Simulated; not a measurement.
# AsP (buckled honeycomb monolayer, one sheet): optical response by level, part 2 of 2

How does AsP (buckled honeycomb monolayer, one sheet) absorb light if electrons and holes don't interact? The runs, in order: HSE06 for the gap; optics with PBE with spin-orbit coupling on 6×6×1.

Plane waves, PAW; no local fields, no excitons; one sheet in a cell with vacuum, so ε is a mean over the cell's height.

### 3 Optics, PBE with spin-orbit coupling

Input file input.yaml:

```yaml
crystal:
  lattice:
    - [3.4334971633, 0.0, 0.0]
    - [-1.7167485816, 2.9734957673, 0.0]
    - [0.0, 0.0, 26.2827734898]
  atoms:
    - { symbol: P, position: [0.3333333333, 0.6666666667, 0.3223085358] }
    - { symbol: As, position: [0.6666666667, 0.3333333333, 0.3717349125] }
  periodic: [true, true, false]
kpoints:
  mp_grid: { grid: [6, 6, 1] }
hamiltonian:
  xc: pbe
scf:
  occupations: { method: fixed }
  n_extra_bands: 24
magnetization:
  noncollinear: true
  spin_orbit: true
output:
  optics: { e_range: [0, 14], de: 0.05, sigma: 0.1, bands: scf }
```

Standard output:

```text
scf.n_extra_bands = 24 over 20 filled bands (N_el = 20.0): the run solves 44 bands
Engine: dft, x86_64-unknown-linux-gnu
Pseudopotentials: kind: paw_fr
Pseudopotential: P, paw_fr, valence charge 5, recommended cutoff 420 eV (normal), P.paw#standard-fr
Pseudopotential: As, paw_fr, valence charge 15, recommended cutoff 420 eV (normal), As.paw#standard-fr
Functional definition: PBE
  parameter kappa = 0.804
  parameter beta = 0.06672455060314922
  exchange = pbe_x(kappa = kappa, mu = beta*pi^2/3)
  correlation = pbe_c(beta = beta)
non-collinear run that drives no moment, with spin-orbit: no starting moment large enough to seed its density (crystal.atoms[].spin), no starting occupations that ask for one, no magnetisation constraint and no magnetic field, so the semilocal B_xc is pinned to zero
Crystal: 2 atoms, lattice volume = 268.334 Å³
Basis set: ecut = 420 eV, 5259 PW (Γ)
Bands: 44, of which v1, the nominal top of the filled ones, is band 20 counted from 1 (19 counted from 0)
Symmetry: 6 space group operations + 6 with time reversal
Magnetic group: BNS 156.50 (UNI 1280), of the structure as read, at distance tolerance 6.4e-5 Å
k-points: 7 of 36 (time reversal used)
Projection manifold: j_resolved (fully-relativistic pseudo-atomic orbitals)
Non-local potential: P, projectors of the file, l = 0: 2, l = 1: 4, l = 2: 4
Non-local potential: As, projectors of the file, l = 0: 2, l = 1: 4, l = 2: 6, l = 3: 2
PAW form: soft (Blöchl's): semilocal exchange-correlation on the pseudo side does not see the compensation charge
PAW one-centre angular grid: P, 110 points (default); XC on 64 Gauss nodes
PAW one-centre angular grid: As, 590 points (default); XC on 64 Gauss nodes
Initial density: superposition of atomic densities (neutral atoms: chi_scale 0, normalization atom)
Initial wavefunctions: pseudopotential atomic-orbital guess
Functional: x = pbe(κ = 0.804, μ = 0.2195149727645171), c = pbe(β = 0.06672455060314922)
iter 1 solved again at ethr=2.91e-3 eV; its pass at ethr=3.10e-3 eV (dr2=5.82e-1 eV) is discarded
SCF iter   1: F=—  HF=-5611.911167 eV  |F-HF|=—  |Δ(HF+E_count)|=         —  Δρ=1.37e-2  dr2=5.74e-1  dr2_m=0.00e0 (ungated)  ethr=2.91e-3  |M|=0.00e0 ∫|m|=0.00e0 μB  |m|>n=0.0e0 m-floor=0.0e0 τ_xc=0.0e0  β_m=0.30  ⟨swp⟩=1.0  Hψ=2034  notcnv=0  defer=128
preconditioner: auto → none  [insulator: Δε(μ)=1.963 eV  Ē_g=13.708 eV  n_scr=14 (ndim 8)  ℏωp=7.2 eV  f_vac=0.778  ε∞_Penn≈1.3]
SCF iter   2: F=—  HF=-5611.872004 eV  |F-HF|=—  |Δ(HF+E_count)|=   3.92e-2  Δρ=9.34e-3  dr2=4.32e-1  dr2_m=0.00e0 (ungated)  ethr=2.87e-3  |M|=0.00e0 ∫|m|=0.00e0 μB  |m|>n=0.0e0 m-floor=0.0e0 τ_xc=0.0e0  β_m=0.30  ⟨swp⟩=3.0  Hψ=276  notcnv=0  defer=138
SCF iter   3: F=—  HF=-5611.842924 eV  |F-HF|=—  |Δ(HF+E_count)|=   2.91e-2  Δρ=7.10e-3  dr2=2.39e-1  dr2_m=0.00e0 (ungated)  ethr=2.16e-3  |M|=0.00e0 ∫|m|=0.00e0 μB  |m|>n=0.0e0 m-floor=0.0e0 τ_xc=0.0e0  β_m=0.18  ⟨swp⟩=3.0  Hψ=316  notcnv=0  defer=136
SCF iter   4: F=—  HF=-5611.813308 eV  |F-HF|=—  |Δ(HF+E_count)|=   2.96e-2  Δρ=3.55e-3  dr2=2.04e-2  dr2_m=0.00e0 (ungated)  ethr=1.19e-3  |M|=0.00e0 ∫|m|=0.00e0 μB  |m|>n=0.0e0 m-floor=0.0e0 τ_xc=0.0e0  β_m=0.40  ⟨swp⟩=2.1  Hψ=276  notcnv=0  defer=136
SCF iter   5: F=—  HF=-5611.812221 eV  |F-HF|=—  |Δ(HF+E_count)|=   1.09e-3  Δρ=3.12e-4  dr2=4.55e-4  dr2_m=0.00e0 (ungated)  ethr=1.02e-4  |M|=0.00e0 ∫|m|=0.00e0 μB  |m|>n=0.0e0 m-floor=0.0e0 τ_xc=0.0e0  β_m=0.44  ⟨swp⟩=3.3  Hψ=332  notcnv=0  defer=140
SCF iter   6: F=—  HF=-5611.812262 eV  |F-HF|=—  |Δ(HF+E_count)|=   4.05e-5  Δρ=1.75e-4  dr2=3.73e-5  dr2_m=0.00e0 (ungated)  ethr=2.28e-6  |M|=0.00e0 ∫|m|=0.00e0 μB  |m|>n=0.0e0 m-floor=0.0e0 τ_xc=0.0e0  β_m=0.64  ⟨swp⟩=3.1  Hψ=383  notcnv=0  defer=140
SCF iter   7: F=—  HF=-5611.812268 eV  |F-HF|=—  |Δ(HF+E_count)|=   6.24e-6  Δρ=3.71e-5  dr2=5.96e-6  dr2_m=0.00e0 (ungated)  ethr=1.86e-7  |M|=0.00e0 ∫|m|=0.00e0 μB  |m|>n=0.0e0 m-floor=0.0e0 τ_xc=0.0e0  β_m=0.55  ⟨swp⟩=2.7  Hψ=350  notcnv=0  defer=140
SCF iter   8: F=—  HF=-5611.812262 eV  |F-HF|=—  |Δ(HF+E_count)|=   5.82e-6  Δρ=8.92e-6  dr2=2.27e-7  dr2_m=0.00e0 (ungated)  ethr=2.98e-8  |M|=0.00e0 ∫|m|=0.00e0 μB  |m|>n=0.0e0 m-floor=0.0e0 τ_xc=0.0e0  β_m=0.61  ⟨swp⟩=3.0  Hψ=434  notcnv=0  defer=140
SCF iter   9: F=—  HF=-5611.812309 eV  |F-HF|=—  |Δ(HF+E_count)|=   4.76e-5  Δρ=2.97e-6  dr2=1.30e-8  dr2_m=0.00e0 (ungated)  ethr=1.13e-9  |M|=0.00e0 ∫|m|=0.00e0 μB  |m|>n=0.0e0 m-floor=0.0e0 τ_xc=0.0e0  β_m=0.68  ⟨swp⟩=2.6  Hψ=421  notcnv=0  defer=140
SCF iter  10: F=—  HF=-5611.812310 eV  |F-HF|=—  |Δ(HF+E_count)|=   1.54e-8  Δρ=6.58e-7  dr2=9.03e-10  dr2_m=0.00e0 (ungated)  ethr=6.52e-11  |M|=0.00e0 ∫|m|=0.00e0 μB  |m|>n=0.0e0 m-floor=0.0e0 τ_xc=0.0e0  β_m=0.69  ⟨swp⟩=3.1  Hψ=315  notcnv=0  defer=140
SCF iter  11: F=—  HF=-5611.812310 eV  |F-HF|=—  |Δ(HF+E_count)|=   1.03e-9  Δρ=1.80e-7  dr2=5.94e-11  dr2_m=0.00e0 (ungated)  ethr=4.52e-12  |M|=0.00e0 ∫|m|=0.00e0 μB  |m|>n=0.0e0 m-floor=0.0e0 τ_xc=0.0e0  β_m=0.69  ⟨swp⟩=3.1  Hψ=361  notcnv=0  defer=140
SCF iter  12: F=-5611.812310 eV  HF=-5611.812310 eV  |F-HF|=1.46e-11  |Δ(HF+E_count)|=  7.28e-12  Δρ=2.77e-8  dr2=4.44e-12  dr2_m=0.00e0 (ungated)  ethr=1.00e-12  |M|=0.00e0 ∫|m|=0.00e0 μB  |m|>n=0.0e0 m-floor=0.0e0 τ_xc=0.0e0  ⟨swp⟩=28.9  Hψ=3740  notcnv=0
SCF 1 converged in 12 iterations: F = -5611.812310 eV  dr2 = 4.44e-12
Optics k sum: 0 of 7 k-points
[...]
SCF converged after 12 iterations
Magnetization: |M| = 0.0000 μB,  M = (+0.0000, +0.0000, +0.0000) μB
Absolute magnetization: 0.0000 μB (∫|m|)
  site 0: m = (+0.0000, +0.0000, +0.0000) μB, |m| = 0.0000 μB  (R = 0.98 Å)
  site 1: m = (+0.0000, +0.0000, +0.0000) μB, |m| = 0.0000 μB  (R = 0.98 Å)
Free energy (F): -5611.812310 eV
Harris-Foulkes:  -5611.812310 eV  (|F-HF|=1.46e-11)
Internal energy: -5611.812310 eV  (E = F + TS)
E sigma→0 (E₀):  -5611.812310 eV
Fermi energy:    -5.799367 eV
--- Per-component energies (eV) ---
  E_band       = -517.678417
  E_kinetic    = 171.518743
  E_local      = -22106.636077  (includes V_loc(G=0)·N_el)
  E_nonlocal   = -636.018148
  E_hartree    = 10983.704008
  E_xc         = -139.773348
  E_vxc        = -138.641796  (∫ρ·V_xc dr)
  E_paw        = -2404.649680  (= ΣΔE_a)
  E_vpaw       = 224.690937  (= ΣTr[D̂ρ^β])
  E_aug_tail   = 0.000011  (compensation charges beyond the density's cutoff)
  E_ewald      = 8520.042181
  E_smearing   = -0.000000  (= −TS)
  E_closure    = -0.000000  (closes the sum)
  Σ components = -5611.812310   (vs F -5611.812310, Δ=0.00e0)
--- Band table (eV; the first three rows and the last of 7) ---
  k-point 0: bands = ["-41.2427", "-41.2427", "-41.1868", "-41.1868", "-40.5275", "-40.5275", "-40.4789", "-40.4789", "-40.4552", "-40.4552", "-19.6461", "-19.6461", "-12.4313", "-12.4313", "-6.2256", "-6.2256", "-5.9182", "-5.9182", "-5.7994", "-5.7994", "-3.0178", "-3.0178", "-2.0905 (-2.0905°)", "-2.0905 (-2.0905°)", "-1.9442 (-1.9442°)", "-1.9442 (-1.9442°)", "-0.7524 (-0.7557°)", "-0.7524 (-0.7557°)", "-0.1500", "-0.1500", "0.4386", "0.4386", "0.9422", "0.9422", "1.8552", "1.8552", "2.4644", "2.4644", "3.7631", "3.7631", "4.2602", "4.2602", "4.2842", "4.2842"]
  k-point 1: bands = ["-41.2420", "-41.2420", "-41.1870", "-41.1865", "-40.5265", "-40.5264", "-40.4792", "-40.4792", "-40.4549", "-40.4544", "-19.2392", "-19.2351", "-12.3186", "-12.3122", "-8.2565", "-8.1950", "-6.6022", "-6.5958", "-6.0206", "-6.0028", "-3.1822", "-3.1626", "-1.2525 (-1.2525°)", "-1.2317 (-1.2317°)", "-0.9675 (-0.9675°)", "-0.9337 (-0.9338°)", "-0.2123 (-0.2162°)", "-0.1929 (-0.1969°)", "0.3030", "0.3041", "0.8958", "0.8981", "1.3608", "1.3626", "2.1634", "2.1714", "2.4818", "2.4876", "3.1376", "3.1422", "4.0701", "4.0814", "4.1247", "4.1317"]
  k-point 2: bands = ["-41.2406", "-41.2406", "-41.1869", "-41.1864", "-40.5244", "-40.5243", "-40.4799", "-40.4799", "-40.4538", "-40.4534", "-18.0720", "-18.0649", "-13.1740", "-13.1710", "-9.6633", "-9.6068", "-7.5425", "-7.5376", "-6.2853", "-6.2350", "-3.9958", "-3.9523", "-1.7136", "-1.6728", "-0.7313", "-0.7298", "0.9300 (0.9288°)", "0.9352 (0.9339°)", "1.3488 (1.3480°)", "1.3640 (1.3632°)", "2.0291", "2.0319", "2.4620", "2.4623", "2.9539", "2.9540", "3.7398", "3.7454", "4.3918", "4.3932", "4.8581", "4.8865", "5.4535", "5.4609"]
  k-point 6: bands = ["-41.2404", "-41.2386", "-41.1867", "-41.1864", "-40.5236", "-40.5217", "-40.4812", "-40.4798", "-40.4529", "-40.4528", "-15.8630", "-15.8588", "-15.3028", "-15.2757", "-10.7005", "-10.6302", "-7.6992", "-7.6578", "-7.5986", "-7.5676", "-3.6404", "-3.5841", "-0.7358", "-0.6461", "-0.5545", "-0.5529", "2.5415", "2.5512", "3.2453", "3.2632", "3.8332 (3.8332°)", "3.9403 (3.9403°)", "3.9733 (3.9733°)", "3.9778 (3.9778°)", "4.6760 (4.6749°)", "4.6769 (4.6758°)", "4.6991 (4.6985°)", "4.6994 (4.6988°)", "5.0011 (4.9979°)", "5.0197 (5.0162°)", "5.5846", "5.5894", "5.6947", "5.6947"]
  ° read free of the cell's end (the report's vacuum.weakly_bound_levels)
```

Wall time 24 s (1 × NVIDIA H100 80GB HBM3 with 2 threads of AMD EPYC 7R13 (Zen 3), shared host); peak host memory 1.6 GiB.

From the head of optics.tsv:

```
# eps_inf(xx yy zz) = 3.124505 3.124505 1.858567
# eps_inf_bands = summed_by_request
# eps_inf_summed_bands(xx yy zz) = 3.124505 3.124505 1.858567
# eps2_relative_error = 0.0072
# eps_inf_relative_error = 0.0037
# f_sum_n_eff(xx yy zz) = 8.779705 8.779705 8.626387 of n_electrons = 20.000000
# n_bands = 44
# valid_up_to_ev = 9.783578
# least_direct_gap_ev = 2.239218e0 at k(fractional) = 0.000000 0.333333 0.000000, k_point = 2, channel = 0, bands = 19 20 (counted from 0)
```

The dielectric function from optics.tsv (yy equals xx), one row in 4 (narrow peaks fall between the rows), cut at 9.8 eV, above which the bands summed leave lines out:

```tsv
E (eV)	ε₂ xx	ε₂ zz	ε₁ xx	ε₁ zz
1.80	0.00	0.00	3.93	1.95
2.00	0.11	0.00	4.50	1.98
2.20	1.07	0.03	4.65	2.01
2.40	1.15	0.04	4.26	2.02
2.60	1.06	0.04	4.41	2.05
2.80	1.27	0.05	4.94	2.08
3.00	1.72	0.07	5.27	2.13
3.20	2.12	0.10	6.44	2.19
3.40	6.46	0.18	7.06	2.21
3.60	6.89	0.16	3.29	2.16
3.80	6.98	0.11	0.95	2.27
4.00	5.17	0.18	0.42	2.38
4.20	4.91	0.22	-0.90	2.42
4.40	3.21	0.22	-0.73	2.58
4.60	3.65	0.55	-0.41	2.76
4.80	2.50	0.54	-1.33	2.53
5.00	1.77	0.51	-0.59	2.81
5.20	1.81	0.80	-0.42	2.96
5.40	1.52	1.13	-0.28	3.17
5.60	1.56	1.60	0.00	2.78
5.80	1.60	1.47	-0.09	2.58
6.00	1.67	1.58	-0.15	2.68
6.20	1.46	1.68	-0.55	2.65
6.40	1.03	1.77	-0.50	2.93
6.60	0.79	2.28	-0.23	3.57
6.80	0.94	4.54	-0.14	3.75
7.00	0.73	6.47	-0.38	-0.39
7.20	0.42	2.86	-0.10	-1.28
7.40	0.42	1.49	0.09	-0.88
7.60	0.43	1.29	0.23	0.23
7.80	0.61	2.22	0.31	0.42
8.00	0.55	1.75	0.11	-0.65
8.20	0.43	1.25	0.12	-0.53
8.40	0.34	0.96	0.23	-0.34
8.60	0.37	0.77	0.27	-0.34
8.80	0.33	0.46	0.26	-0.15
9.00	0.25	0.32	0.30	0.17
9.20	0.24	0.49	0.37	0.56
9.40	0.22	0.78	0.42	0.27
9.60	0.24	0.61	0.43	0.31
```

Tallest peaks of ε₂ in the range shown (mean of the periodic axes): 7.4 at 3.50 eV, 7.3 at 3.75 eV, 5.4 at 4.10 eV.

### 4 The levels side by side

```
                       level   mesh  least direct gap on the mesh (eV)                        ε∞                   tallest peak of ε₂  time
PBE with spin-orbit coupling  6×6×1                               2.24  3.12 (xx, yy), 1.86 (zz)  7.4 at 3.50 eV (complete to 9.8 eV)  24 s
```

### 5 What came out

What follows sums up all 2 parts.

| quantity | value |
| --- | --- |
| ε∞, PBE with spin-orbit coupling | 3.12 (xx, yy), 1.86 (zz) |
| tallest peak of ε₂, PBE with spin-orbit coupling | 7.4 at 3.50 eV (complete to 9.8 eV) |
| HSE06 direct gap | 2.90 eV |

**Reading.** A sheet's ε refers to the whole height of the cell: in the plane ε − 1 falls as one over that height. Local fields and excitons are left out: both change ε∞, and without excitons the onset lacks its lines.
